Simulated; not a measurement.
A first try at an active-space calculation of BBrH₂, SMILES BBr, using the Python package of the program (0.2.0).

The script reads `bbrh2.xyz`:
```text
4

B    -0.13740   -0.01020   -0.08340
Br    1.54780   -0.35550    0.81460
H    -1.17980   -0.59560    0.15920
H    -0.17510    0.90100   -0.91070
```

`cas.py`:
```python
"""Active-space calculation on BBrH2."""

from dataclasses import dataclass
import warnings

import dft as az


@dataclass(frozen=True)
class RunConfig:
    basis: str = "def2-SVP"


settings = RunConfig()


def main() -> None:
    warnings.simplefilter("ignore", az.DeckWarning)

    bbrh2 = az.Crystal.molecule_from_extxyz("bbrh2.xyz")

    base = bbrh2.calculation().basis(gaussian=settings.basis).correlation(active_electrons=4, active_orbitals=5)
    for method in ["sc_nevpt2"]:
        summary = (base if method is None else base.correlation(method)).report
        space = summary["configurations"]
        state = space["states"][0]
        print(method or "casscf", f"total {summary['free_energy_ev'] / 27.211386246:.6f} Ha, active-space state {state['energy']['hartree']:.6f} Ha, mean field {summary['reference_energy_ev'] / 27.211386246:.6f} Ha")
        print("  determinants", state["n_determinants"], " natural occupations", [round(n, 3) for n in space["natural_occupations"]])
    print("effectively unpaired electrons, sum of min(n, 2 - n):", round(sum(min(n, 2 - n) for n in space["natural_occupations"]), 3))


if __name__ == "__main__":
    main()
```

`python cas.py` gives:
```text
Traceback (most recent call last):
  File "cas.py", line 33, in <module>
    main()
    ~~~~^^
  File "cas.py", line 24, in main
    summary = (base if method is None else base.correlation(method)).report
              ^^^^^^^^^^^^^^^^^^^^^^^^^^^^^^^^^^^^^^^^^^^^^^^^^^^^^^^^^^^^^
AttributeError: 'Calculation' object has no attribute 'report'
```

Find the fault and give the corrected script.

The fault: the calculation is never run. The correction:

```diff
--- before
+++ after
@@ -23,3 +23,3 @@
     for method in ["sc_nevpt2"]:
-        summary = (base if method is None else base.correlation(method)).report
+        summary = (base if method is None else base.correlation(method)).run(threads=1).report
         space = summary["configurations"]
```

The mended script runs so:

```console
$ python cas.py
sc_nevpt2 total -2598.260495 Ha, active-space state -2597.981055 Ha, mean field -2597.942599 Ha
  determinants 100  natural occupations [1.977, 1.97, 0.025, 0.021, 0.007]
effectively unpaired electrons, sum of min(n, 2 - n): 0.105
```

Reading the output:
- Total energies depend on the basis set; only differences at equal settings carry meaning.
- The geometry is a force-field or estimated start, not a minimum of this method, and the basis set is short of its limit. The active space starts as a window about the frontier orbitals and is then optimised, not chosen by chemistry.
- Wall time of the script: 6 s on 1 thread of Arm Neoverse V2, on a shared host, peak memory 0.18 GiB.
